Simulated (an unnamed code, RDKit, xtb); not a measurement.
# C6H12S: which of the isomers drawn lies lowest?

A sample of isomers of C6H12S is drawn. Aim: find which of them has the lowest free energy at 298.15 K, then its properties. The sample is small against all isomers, and the most stable one of this formula need not be in it.

The funnel: GFN2-xTB relaxations, single points with a density functional, relaxations at PBE0-D3(BJ)/def2-SVP, harmonic vibrations (at GFN2-xTB), and a last energy at a higher level. All values are calculated.

## (1) Candidates

Isomers were taken from a list of plausible structures; this is a sample, not all of them. That gives 14 candidates.

```csv
label,SMILES,spin
c060,C=CCCCSC,singlet
c168,CCC[C@@H]1CCS1,singlet
c232,CSC1CCCC1,singlet
c250,CCC/C=C\SC,singlet
c261,C=CSCCCC,singlet
c298,CC1(CS)CCC1,singlet
c472,CC[C@H]1C[C@H](S)C1,singlet
c534,C=C(CC)SCC,singlet
c678,C1CCCSCC1,singlet
c679,C=C[C@H](C)CCS,singlet
c689,CC1(S)CCCC1,singlet
c696,SC1CCCCC1,singlet
c845,CS[C@H](C)C1CC1,singlet
c892,CC(C)C[C@@H]1CS1,singlet
```

Candidates are built by distance geometry, with a force field where one applies, in up to four conformers (letters a to d).

## (2) Cheap relaxation of all starts

All 49 starts are relaxed the same way. One of them, c696a (taken from a list of plausible isomers, embedded by distance geometry and MMFF94), in full:

Contents of start.xyz:

```xyz
19
c696a
C     -0.498470    -1.432875     0.885043
C     -0.828347    -0.455098    -0.330236
C     -1.220856     0.900129     0.155214
C     -0.192923     1.507972     1.128819
C      0.085633     0.613092     2.325005
C      0.521438    -0.776462     1.820941
S      0.078517    -3.034226     0.325085
H      1.137336    -2.575163    -0.333579
H     -1.458978    -1.560138     1.440996
H     -1.577576    -0.912336    -0.907763
H      0.118558    -0.382093    -0.937099
H     -2.180925     0.848974     0.650280
H     -1.366127     1.577505    -0.701609
H      0.716276     1.710910     0.577906
H     -0.573906     2.496651     1.482420
H      0.847872     1.039158     2.950105
H     -0.741456     0.534685     2.953945
H      0.660412    -1.407377     2.728755
H      1.496173    -0.704899     1.355957
```

Command:

```console
$ xtb start.xyz --gfn 2 --opt
```

The program printed, cut to the lines that bear on the results:

```text
* xtb version 6.7.1
[...]
          :  # basis functions                  46          :
[...]
          :  # electrons                        42          :
[...]
          :  Hamiltonian                  GFN2-xTB          :
[...]
          :  net charge                          0          :
          :  unpaired electrons                  0          :
[...]
   *** convergence criteria satisfied after 10 iterations ***
[...]
   *** GEOMETRY OPTIMIZATION CONVERGED AFTER 7 ITERATIONS ***
[...]
   *** convergence criteria satisfied after 3 iterations ***
[...]
         ::                     SUMMARY                     ::
         :::::::::::::::::::::::::::::::::::::::::::::::::::::
         :: total energy             -22.233495435571 Eh    ::
         :: gradient norm              0.000822756684 Eh/a0 ::
         :: HOMO-LUMO gap              4.528656237442 eV    ::
         ::.................................................::
         :: SCC energy               -22.514449882412 Eh    ::
         :: -> isotropic ES            0.006402524570 Eh    ::
         :: -> anisotropic ES          0.003253325640 Eh    ::
         :: -> anisotropic XC          0.013041592806 Eh    ::
         :: -> dispersion             -0.014182163910 Eh    ::
         :: repulsion energy           0.280954446840 Eh    ::
         :: add. restraining           0.000000000000 Eh    ::
         :: total charge               0.000000000000 e     ::
         :::::::::::::::::::::::::::::::::::::::::::::::::::::
[...]
        21        2.0000           -0.3663269              -9.9683 (HOMO)
        22                         -0.1999018              -5.4396 (LUMO)
[...]
     #   Z          covCN         q      C6AA      α(0)
     1   6 C        3.851     0.043    19.815     6.331
     2   6 C        3.836    -0.057    21.563     6.606
     3   6 C        3.806    -0.056    21.583     6.614
     4   6 C        3.805    -0.057    21.601     6.616
     5   6 C        3.806    -0.056    21.584     6.614
     6   6 C        3.836    -0.057    21.562     6.606
     7  16 S        1.953    -0.304   154.255    20.904
     8   1 H        0.923     0.155     1.361     1.825
     9   1 H        0.925     0.042     2.418     2.432
    10   1 H        0.924     0.039     2.459     2.452
    11   1 H        0.924     0.035     2.521     2.483
    12   1 H        0.924     0.033     2.538     2.491
    13   1 H        0.924     0.034     2.534     2.489
    14   1 H        0.924     0.034     2.532     2.488
[...]
     #   Z sym  total        # sym  WBO       # sym  WBO       # sym  WBO
 ---------------------------------------------------------------------------
     1   6 C    3.972 --     6 C    1.004     2 C    1.004     7 S    0.969
                             9 H    0.964
     2   6 C    3.997 --     1 C    1.004     3 C    1.001    10 H    0.977
                            11 H    0.975
     3   6 C    3.998 --     4 C    1.009     2 C    1.001    12 H    0.977
                            13 H    0.976
     4   6 C    3.998 --     3 C    1.009     5 C    1.009    14 H    0.977
                            15 H    0.977
     5   6 C    3.998 --     4 C    1.009     6 C    1.001    17 H    0.977
                            16 H    0.976
     6   6 C    3.997 --     1 C    1.004     5 C    1.001    18 H    0.977
                            19 H    0.975
     7  16 S    2.010 --     1 C    0.969     8 H    0.963
[...]
molecular dipole:
                 x           y           z       tot (Debye)
 q only:        0.170       0.809       0.009
   full:        0.183       1.078       0.039       2.781
molecular quadrupole (traceless):
[...]
          | TOTAL ENERGY              -22.233495435571 Eh   |
          | GRADIENT NORM               0.000822756684 Eh/α |
          | HOMO-LUMO GAP               4.528656237442 eV   |
           -------------------------------------------------
[...]
```

## (3) What the search left

49 of the 49 relaxations converged; 1 ended on a minimum already found. 48 distinct structures remain, the lowest 22 here:

```csv
label,start,SMILES after,spin,energy (kcal/mol)
c696a,drawn,SC1CCCCC1,singlet,0.0
c696b,drawn,SC1CCCCC1,singlet,1.5
c689c,drawn,CC1(S)CCCC1,singlet,3.8
c689a,drawn,CC1(S)CCCC1,singlet,4.0
c689b,drawn,CC1(S)CCCC1,singlet,4.0
c696c,drawn,SC1CCCCC1,singlet,6.4
c232c,drawn,CSC1CCCC1,singlet,9.6
c232a,drawn,CSC1CCCC1,singlet,10.0
c232b,drawn,CSC1CCCC1,singlet,10.2
c678a,drawn,C1CCCSCC1,singlet,11.6
c678b,drawn,C1CCCSCC1,singlet,13.1
c168a,drawn,CCC[C@@H]1CCS1,singlet,18.8
c168d,drawn,CCC[C@@H]1CCS1,singlet,18.8
c472b,drawn,CC[C@H]1C[C@H](S)C1,singlet,19.2
c168c,drawn,CCC[C@@H]1CCS1,singlet,19.3
c298c,drawn,CC1(CS)CCC1,singlet,19.3
c298b,drawn,CC1(CS)CCC1,singlet,19.4
c168b,drawn,CCC[C@@H]1CCS1,singlet,19.9
c298a,drawn,CC1(CS)CCC1,singlet,20.2
c472a,drawn,CC[C@H]1C[C@H](S)C1,singlet,20.5
c892b,drawn,CC(C)C[C@@H]1CS1,singlet,20.5
c892a,drawn,CC(C)C[C@@H]1CS1,singlet,20.9
```

## (4) Screening with a density functional

A choice of the minima (the low ones first, few conformers of a pattern, up to a cap) and the lowest that fell apart get a single point at r2SCAN-D4/def2-SVP on the tight-binding geometry, and one at HF/STO-3G for comparison. The lowest singlets are also tried as triplets at the same geometry (label ending in t). Within 60 kcal/mol but not screened, among others: c689b, c696c, c232b, c168c, c168b, c298a, c892c, c472d, c892d, c845c and 22 more. The first, c696a:

Contents of input.yaml:

```yaml
basis:
  gaussian:
    orbitals: def2-SVP
crystal:
  periodic: [false, false, false]
  atoms:
    - {symbol: C, position_ang: [-0.499828, -1.367856, 0.891098]}
    - {symbol: C, position_ang: [-0.766695, -0.458239, -0.299340]}
    - {symbol: C, position_ang: [-1.233746, 0.912246, 0.186886]}
    - {symbol: C, position_ang: [-0.195655, 1.531066, 1.118403]}
    - {symbol: C, position_ang: [0.072135, 0.609348, 2.304624]}
    - {symbol: C, position_ang: [0.540419, -0.762069, 1.821722]}
    - {symbol: S, position_ang: [0.005917, -3.043841, 0.339278]}
    - {symbol: H, position_ang: [1.110047, -2.652060, -0.293812]}
    - {symbol: H, position_ang: [-1.429303, -1.550492, 1.437156]}
    - {symbol: H, position_ang: [-1.519758, -0.907528, -0.948668]}
    - {symbol: H, position_ang: [0.153606, -0.344900, -0.879085]}
    - {symbol: H, position_ang: [-2.180768, 0.803057, 0.720056]}
    - {symbol: H, position_ang: [-1.405140, 1.565550, -0.670800]}
    - {symbol: H, position_ang: [0.734242, 1.693974, 0.568441]}
    - {symbol: H, position_ang: [-0.547709, 2.501336, 1.473988]}
    - {symbol: H, position_ang: [0.831936, 1.046100, 2.955456]}
    - {symbol: H, position_ang: [-0.843408, 0.493825, 2.888612]}
    - {symbol: H, position_ang: [0.709622, -1.425765, 2.671980]}
    - {symbol: H, position_ang: [1.486739, -0.655343, 1.284189]}
magnetization:
  spin_polarized: false
scf:
  lower_state_search: "off"
hamiltonian:
  xc: {name: r2SCAN}
  dispersion: d4
```

Command:

```console
$ dft run input.yaml --threads 4 --pin off --max-ram 8700MiB --events-out events.jsonl --progress --plain --runs-dir runs
```

The program printed, cut to the lines that bear on the results:

```text
Warning: RAYON_NUM_THREADS=4 ignored (pool sized by the plan → 4); use --threads N
Functional definition: r2SCAN
  name "r2SCAN"
[...]
1849 factors; their error is unknown
[...]
mean field -17241.01239559 eV, -633.5955191600 hartree, gradient 6.6e-6 eV, S^2 0.000000; 0 other end points of the search recorded, 0 dependent functions left out
reference -17241.01240702 eV, -633.5955195801 hartree; 32, 32 occupied and 130, 130 virtual orbitals, 1849 factors
Total energy: -17241.14638415 eV, -633.6004431486 hartree
Checks for a lower state left out: stability, starts, cluster_reference, orbital_swaps, neighbouring_geometries, increment
```

It took 3.6 s on 4 threads of AMD EPYC 7R13 (Zen 3), shared host; peak memory 0.25 GiB.

Relative energies in kcal/mol, each column from its lowest structure that stays in one piece:

```csv
label,SMILES,spin,GFN2-xTB,HF/STO-3G,r2SCAN-D4/def2-SVP
c696a,SC1CCCCC1,singlet,0.0,0.0,0.0
c696b,SC1CCCCC1,singlet,1.5,2.5,0.7
c689a,CC1(S)CCCC1,singlet,4.0,6.4,4.8
c689c,CC1(S)CCCC1,singlet,3.8,6.6,6.1
c678a,C1CCCSCC1,singlet,11.6,5.7,9.9
c678b,C1CCCSCC1,singlet,13.1,7.4,10.4
c232a,CSC1CCCC1,singlet,10.0,2.3,10.7
c232c,CSC1CCCC1,singlet,9.6,4.2,11.2
c892b,CC(C)C[C@@H]1CS1,singlet,20.5,34.3,18.8
c892a,CC(C)C[C@@H]1CS1,singlet,20.9,35.4,19.7
c168a,CCC[C@@H]1CCS1,singlet,18.8,18.0,21.9
c168d,CCC[C@@H]1CCS1,singlet,18.8,18.0,22.1
c298c,CC1(CS)CCC1,singlet,19.3,29.7,26.2
c472b,CC[C@H]1C[C@H](S)C1,singlet,19.2,26.9,26.5
c298b,CC1(CS)CCC1,singlet,19.4,29.7,26.7
c472a,CC[C@H]1C[C@H](S)C1,singlet,20.5,27.9,26.9
c696at,SC1CCCCC1,triplet,–,–,123.3
c689at,CC1(S)CCCC1,triplet,–,–,123.9
```

## (5) Relaxing the best candidates

7 candidates are relaxed at PBE0-D3(BJ)/def2-SVP (chosen among the lowest in one piece, one conformer a pattern). The first, c696a:

Edit input.yaml of step 4 so:

```diff
@@ -1,4 +1 @@
-basis:
-  gaussian:
-    orbitals: def2-SVP
 crystal:
@@ -25,8 +22,11 @@
     - {symbol: H, position_ang: [1.486739, -0.655343, 1.284189]}
-magnetization:
-  spin_polarized: false
+basis:
+  gaussian:
+    orbitals: def2-SVP
+hamiltonian:
+  xc: {name: PBE0}
+  dispersion: d3bj
 scf:
-  lower_state_search: "off"
-hamiltonian:
-  xc: {name: r2SCAN}
-  dispersion: d4
+  lower_state_search: off
+relax:
+  f_tol: 0.006
```

Command:

```console
$ dft run input.yaml --threads 4 --pin off --max-ram 8700MiB --events-out events.jsonl --progress --plain --runs-dir runs
```

The program printed, cut to the lines that bear on the results:

```text
Warning: RAYON_NUM_THREADS=4 ignored (pool sized by the plan → 4); use --threads N
[...]
Functional definition: PBE0
  name "PBE0"
[...]
1843 factors; integrals over basis functions are off by at most 2.5e-4 eV
[...]
mean field -17234.36081838 eV, -633.3510782060 hartree, gradient 2.7e-6 eV, S^2 0.000000; 0 other end points of the search recorded, 0 dependent functions left out
[...]
reference -17234.36084647 eV, -633.3510792386 hartree; 32, 32 occupied and 130, 130 virtual orbitals, 1843 factors
relax step   1: F+E_penalty+E_count = -17234.82132694 eV  Δ(F+E_penalty+E_count) = +0.000e0 eV  max|allowed force component| = 8.135e-1 eV/Å  Δτ_max = 0.0000 Å  (15 SCF iters, accepted)
[...]
relax step   5: F+E_penalty+E_count = -17234.87861067 eV  Δ(F+E_penalty+E_count) = -1.192e-4 eV  max|allowed force component| = 1.250e-2 eV/Å  Δτ_max = 0.0028 Å  (13 SCF iters, accepted)
[...]
Atom 10 at     0.138756    -0.357081    -0.908461 Å, force     0.000528    -0.000024    -0.000226 eV/Å
Atom 11 at    -2.199460     0.826299     0.693951 Å, force     0.000257     0.000038    -0.000132 eV/Å
Atom 12 at    -1.400759     1.579677    -0.688445 Å, force    -0.000039    -0.000148     0.000294 eV/Å
Atom 13 at     0.726994     1.741100     0.579776 Å, force    -0.000174    -0.000036     0.000138 eV/Å
Atom 14 at    -0.570617     2.519045     1.491585 Å, force    -0.000021    -0.000175     0.000025 eV/Å
Atom 15 at     0.850742     1.056039     2.962470 Å, force    -0.000301    -0.000067    -0.000123 eV/Å
Atom 16 at    -0.826544     0.506997     2.920195 Å, force     0.000240     0.000050    -0.000159 eV/Å
Atom 17 at     0.705318    -1.440431     2.682753 Å, force    -0.000507    -0.000616    -0.000230 eV/Å
Atom 18 at     1.503511    -0.674506     1.304553 Å, force     0.000443     0.000017    -0.000385 eV/Å
Dipole moment:     0.055843     0.367612     0.018247 e Å
Checks for a lower state left out: stability, starts, cluster_reference, orbital_swaps, neighbouring_geometries, increment
```

It took 20 s on 4 threads of AMD EPYC 7R13 (Zen 3), shared host; peak memory 0.52 GiB.

Energy change by step (eV): 0.0000, -0.0499, -0.0567, -0.0572, -0.0573, -0.0573.

After the run. Some bond lengths: C1–C2 1.526 Å, C2–C3 1.527 Å, C3–C4 1.525 Å, C4–C5 1.525 Å, C1–C6 1.526 Å, C5–C6 1.527 Å, C1–S7 1.825 Å, S7–H8 1.352 Å, C1–H9 1.105 Å, C2–H10 1.101 Å, C2–H11 1.106 Å, C3–H12 1.105 Å, C3–H13 1.102 Å, C4–H14 1.105 Å, C4–H15 1.102 Å, C5–H16 1.102 Å. Some angles: C1–C2–C3 111.4°, C2–C1–C6 111.5°, C2–C1–S7 112.6°, C6–C1–S7 112.6°, C2–C3–C4 111.6°, C3–C4–C5 111.2°, C4–C5–C6 111.6°, C1–C6–C5 111.4°, C1–C2–H10 109.7°, C1–C2–H11 108.5°.

## (6) The relaxed candidates

```csv
label,spin,r2SCAN-D4/def2-SVP (kcal/mol),"PBE0-D3(BJ)/def2-SVP, relaxed (kcal/mol)",time
c696a,singlet,0.0,0.0,20 s
c689a,singlet,4.8,5.0,29 s
c678a,singlet,9.9,9.6,20 s
c232a,singlet,10.7,10.5,1.8 min
c892b,singlet,18.8,19.9,29 s
c168a,singlet,21.9,21.5,32 s
c298c,singlet,26.2,25.2,39 s
```

c696a: Some bond lengths: C1–C2 1.526 Å, C2–C3 1.527 Å, C3–C4 1.525 Å, C4–C5 1.525 Å, C1–C6 1.526 Å, C5–C6 1.527 Å, C1–S7 1.825 Å, S7–H8 1.352 Å, C1–H9 1.105 Å, C2–H10 1.101 Å, C2–H11 1.106 Å, C3–H12 1.105 Å, C3–H13 1.102 Å, C4–H14 1.105 Å, C4–H15 1.102 Å, C5–H16 1.102 Å. Some angles: C1–C2–C3 111.4°, C2–C1–C6 111.5°, C2–C1–S7 112.6°, C6–C1–S7 112.6°, C2–C3–C4 111.6°, C3–C4–C5 111.2°, C4–C5–C6 111.6°, C1–C6–C5 111.4°, C1–C2–H10 109.7°, C1–C2–H11 108.5°.

c689a: Some bond lengths: C1–C2 1.517 Å, C2–C3 1.535 Å, C3–C4 1.536 Å, C4–C5 1.547 Å, C2–C6 1.532 Å, C5–C6 1.530 Å, C2–S7 1.848 Å, C1–H8 1.101 Å, C1–H9 1.103 Å, C1–H10 1.100 Å, S7–H11 1.351 Å, C3–H12 1.101 Å, C3–H13 1.103 Å, C4–H14 1.100 Å, C4–H15 1.100 Å, C5–H16 1.099 Å. Some angles: C1–C2–C3 114.0°, C1–C2–C6 114.3°, C1–C2–S7 110.2°, C3–C2–C6 101.4°, C3–C2–S7 105.7°, C6–C2–S7 110.6°, C2–C3–C4 105.7°, C3–C4–C5 105.8°, C4–C5–C6 105.4°, C2–C6–C5 105.2°.

c678a: Some bond lengths: C1–C2 1.524 Å, C2–C3 1.527 Å, C3–C4 1.525 Å, C1–C6 1.527 Å, C5–C6 1.525 Å, C4–S7 1.817 Å, C5–S7 1.817 Å, C1–H8 1.103 Å, C1–H9 1.105 Å, C2–H10 1.103 Å, C2–H11 1.105 Å, C3–H12 1.104 Å, C3–H13 1.103 Å, C4–H14 1.101 Å, C4–H15 1.103 Å, C5–H16 1.103 Å. Some angles: C1–C2–C3 117.2°, C2–C1–C6 117.2°, C2–C3–C4 114.3°, C3–C4–S7 117.8°, C1–C6–C5 114.3°, C6–C5–S7 117.8°, C4–S7–C5 104.7°, C1–C2–H10 107.7°, C1–C2–H11 109.1°, C3–C2–H10 108.6°.

c232a: Some bond lengths: C2–C3 1.532 Å, C3–C4 1.543 Å, C4–C5 1.544 Å, C2–C6 1.526 Å, C5–C6 1.528 Å, C1–S7 1.804 Å, C2–S7 1.811 Å, C1–H8 1.099 Å, C1–H9 1.100 Å, C1–H10 1.101 Å, C2–H11 1.105 Å, C3–H12 1.103 Å, C3–H13 1.099 Å, C4–H14 1.100 Å, C4–H15 1.100 Å, C5–H16 1.100 Å. Some angles: C2–C3–C4 105.1°, C3–C2–C6 103.1°, C3–C2–S7 110.5°, C6–C2–S7 116.4°, C3–C4–C5 105.9°, C4–C5–C6 104.9°, C2–C6–C5 102.7°, C1–S7–C2 100.4°, C2–C3–H12 108.6°, C2–C3–H13 112.2°.

## (7) Vibrations and thermal terms

The lowest few in one piece go on as finalists. In this search the thermal terms come from GFN2-xTB at its own nearest minimum. The first, c696a:

Contents of start.xyz:

```xyz
19
c696a
C     -0.478652    -1.384597     0.874996
C     -0.778604    -0.458441    -0.299633
C     -1.226940     0.920771     0.177546
C     -0.210937     1.542360     1.129697
C      0.084529     0.615761     2.304151
C      0.535401    -0.764046     1.831086
S     -0.002687    -3.063335     0.340658
H      1.126911    -2.692528    -0.303117
H     -1.418125    -1.565556     1.428404
H     -1.536182    -0.919117    -0.951983
H      0.138756    -0.357081    -0.908461
H     -2.199460     0.826299     0.693951
H     -1.400759     1.579677    -0.688445
H      0.726994     1.741100     0.579776
H     -0.570617     2.519045     1.491585
H      0.850742     1.056039     2.962470
H     -0.826544     0.506997     2.920195
H      0.705318    -1.440431     2.682753
H      1.503511    -0.674506     1.304553
```

Command:

```console
$ xtb start.xyz --gfn 2 --ohess tight
```

The program printed, cut to the lines that bear on the results:

```text
* xtb version 6.7.1
[...]
          :  # basis functions                  46          :
[...]
          :  # electrons                        42          :
[...]
          :  Hamiltonian                  GFN2-xTB          :
[...]
          :  net charge                          0          :
          :  unpaired electrons                  0          :
[...]
   *** convergence criteria satisfied after 10 iterations ***
[...]
   *** GEOMETRY OPTIMIZATION CONVERGED AFTER 7 ITERATIONS ***
[...]
   *** convergence criteria satisfied after 3 iterations ***
[...]
         ::                     SUMMARY                     ::
         :::::::::::::::::::::::::::::::::::::::::::::::::::::
         :: total energy             -22.233496705827 Eh    ::
         :: gradient norm              0.000083695032 Eh/a0 ::
         :: HOMO-LUMO gap              4.533207655614 eV    ::
         ::.................................................::
         :: SCC energy               -22.514307827951 Eh    ::
         :: -> isotropic ES            0.006396318050 Eh    ::
         :: -> anisotropic ES          0.003255192549 Eh    ::
         :: -> anisotropic XC          0.013048901549 Eh    ::
         :: -> dispersion             -0.014182479311 Eh    ::
         :: repulsion energy           0.280811122123 Eh    ::
         :: add. restraining           0.000000000000 Eh    ::
         :: total charge               0.000000000000 e     ::
         :::::::::::::::::::::::::::::::::::::::::::::::::::::
[...]
        21        2.0000           -0.3663222              -9.9681 (HOMO)
        22                         -0.1997299              -5.4349 (LUMO)
[...]
molecular dipole:
                 x           y           z       tot (Debye)
 q only:        0.172       0.807       0.010
   full:        0.186       1.078       0.040       2.782
molecular quadrupole (traceless):
[...]
          | TOTAL ENERGY              -22.233496705828 Eh   |
          | TOTAL ENTHALPY            -22.058529938143 Eh   |
          | TOTAL FREE ENERGY         -22.098478470034 Eh   |
          | GRADIENT NORM               0.000083672898 Eh/α |
[...]
```

Hardware: 4 threads of AMD EPYC 7R13 (Zen 3), shared host.

## (8) Zero-point energy and free-energy terms

As xtb prints them, at 298.15 K, with its own treatment of low modes:

```csv
label,SMILES,spin,lowest mode (cm⁻¹),zero-point (kcal/mol),G − E (kcal/mol)
c696a,SC1CCCCC1,singlet,130,104.5,84.7
c689a,CC1(S)CCCC1,singlet,33,103.5,83.3
c678a,C1CCCSCC1,singlet,74,105.8,86.3
c232a,CSC1CCCC1,singlet,40,104.8,84.0
c892b,CC(C)C[C@@H]1CS1,singlet,37,104.0,83.0
c168a,CCC[C@@H]1CCS1,singlet,56,104.6,83.4
c298c,CC1(CS)CCC1,singlet,56,102.8,82.1
```

(Part 1 of 2 ends here.)
